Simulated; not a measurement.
# SiGeN+ (quintet): inputs that go wrong

3 inputs are run for SiGeN+ (quintet) as typed; the log has to tell whether the result can be used and what must change.

Program: an electronic-structure code, Gaussian basis. Level of theory: the settings change from run to run. These are calculated values, not measurements.

41 further runs of the same task are left out: 10 for a known fault of the program, 16 that didn't finish, 15 set aside as unsound or not needed. Runs told in other sessions of the task aren't counted.

## (1) The system

The geometry is a PBE0/def2-TZVP stationary point (not a proven minimum) of the parent state, kept for this charge and spin. No spin-orbit coupling is included. The filled d shell of Ge may be among the frozen orbitals whatever the setting's name suggests.

3 atoms, charge 1, spin multiplicity 5.

Atoms are counted from 1 here; the program's logs count them from 0.

Bond lengths: Ge1–N2 1.719 Å, N2–Si3 1.644 Å. Angles: Ge1–N2–Si3 180.0°.

## (2) Try 1

The input, in.yaml:

```yaml
crystal:
  periodic: [false, false, false]
  atoms:
    - {symbol: Ge, position_ang: [0.000000, 0.000000, 1.693800]}
    - {symbol: N, position_ang: [0.000000, 0.000000, -0.024900]}
    - {symbol: Si, position_ang: [0.000000, 0.000000, -1.668900]}
basis:
  gaussian: {orbitals: STO-3G}
total_charge: 1
magnetization: {spin_polarized: false, initial_magnetization: 4}
correlation: {method: fic_mrcisd_q, electrons: outside_noble_gas, active_space: {window: {electrons: 6, orbitals: 6}, places: [1, 2]}}
```

Started as:

```bash
dft run in.yaml --threads 1 --pin off --events-out ev --progress --plain --max-ram 2393MiB
```

Log:

```text
Error: invalid value for `correlation.active_space`: name one of window, places and ras
```

Run time: 0.03 s. Hardware: 1 thread of Arm Neoverse V1, shared host.

Diagnosis: The run was refused. The active space is defined twice. Cure: keep one definition.

## (3) Try 2

The input, in.yaml:

```yaml
crystal:
  periodic: [false, false, false]
  atoms:
    - {symbol: Ge, position_ang: [0.000000, 0.000000, 1.693800]}
    - {symbol: N, position_ang: [0.000000, 0.000000, -0.024900]}
    - {symbol: Si, position_ang: [0.000000, 0.000000, -1.668900]}
basis:
  gaussian: {orbitals: STO-3G, point_charges: [{charge: 0.50, position_ang: [4.488, 0.984, 0.354]}]}
total_charge: 1
magnetization: {spin_polarized: false, initial_magnetization: 4}
correlation: {method: mp2, electrons: valence}
frozen_core: true
output: {forces: true}
```

Same command.

Log:

```text
Error: YAML parse error: error: line 12 column 1: unknown field `frozen_core`, expected one of crystal, accuracy, basis, kpoints, hamiltonian, magnetization, projection, total_charge, correlation, batch, efield, external_charges, scf, relax, neb, saddle, md, ramp, phonons, dielectric, real_time, elastic, magnetic_configurations, gw, evaluate, workflow, output, checkpoint, execution
  --> <input>:12:1
   |
10 | magnetization: {spin_polarized: false, initial_magnetization: 4}
11 | correlation: {method: mp2, electrons: valence}
12 | frozen_core: true
   | ^ unknown field `frozen_core`, expected one of crystal, accuracy, basis, kpoints, hamiltonian, magnetization, projection, total_charge, correlation, batch, efield, external_charges, scf, relax, neb, saddle, md, ramp, phonons, dielectric, real_time, elastic, magnetic_configurations, gw, evaluate, workflow, output, checkpoint, execution
13 | output: {forces: true}
   |
```

Run time: 0.03 s. Hardware: 1 thread of Arm Neoverse V1, shared host.

Diagnosis: The run was refused. The input holds a key that the program doesn't read here. To mend it, remove it or spell it as the reference does.

## (4) Try 3

The input, in.yaml:

```yaml
crystal:
  periodic: [false, false, false]
  atoms:
    - {symbol: Ge, position_ang: [0.000000, 0.000000, 1.693800]}
    - {symbol: N, position_ang: [0.000000, 0.000000, -0.024900]}
    - {symbol: Si, position_ang: [0.000000, 0.000000, -1.668900]}
basis:
  gaussian: {orbitals: cc-pVDZ}
total_charge: 1
correlation: {method: fic_mrcisd_q, electrons: valence, active_space: {window: {electrons: 6, orbitals: 6}}}
magnetization: {spin_polarized: true, initial_magnetization: 4}
```

Same command.

Log:

```text
Error: invalid value for `correlation.active_space`: it starts from restricted Hartree–Fock orbitals; set hamiltonian.xc: hf without magnetization.spin_polarized
```

Run time: 0.03 s. Hardware: 1 thread of Arm Neoverse V1, shared host.

Diagnosis: The run was refused. An active space is asked on unrestricted orbitals. To mend it, drop spin_polarized: true.

## (5) How the runs ended

```
try                  level    ended                                                     cause    time
  1   MRCISD+Q(6,6)/STO-3G  refused                         the active space is defined twice  0.03 s
  2     MP2 on ROHF/STO-3G  refused  the input holds a key that the program doesn't read here  0.03 s
  3  MRCISD+Q(6,6)/cc-pVDZ  refused         an active space is asked on unrestricted orbitals  0.03 s
```

3 refused.
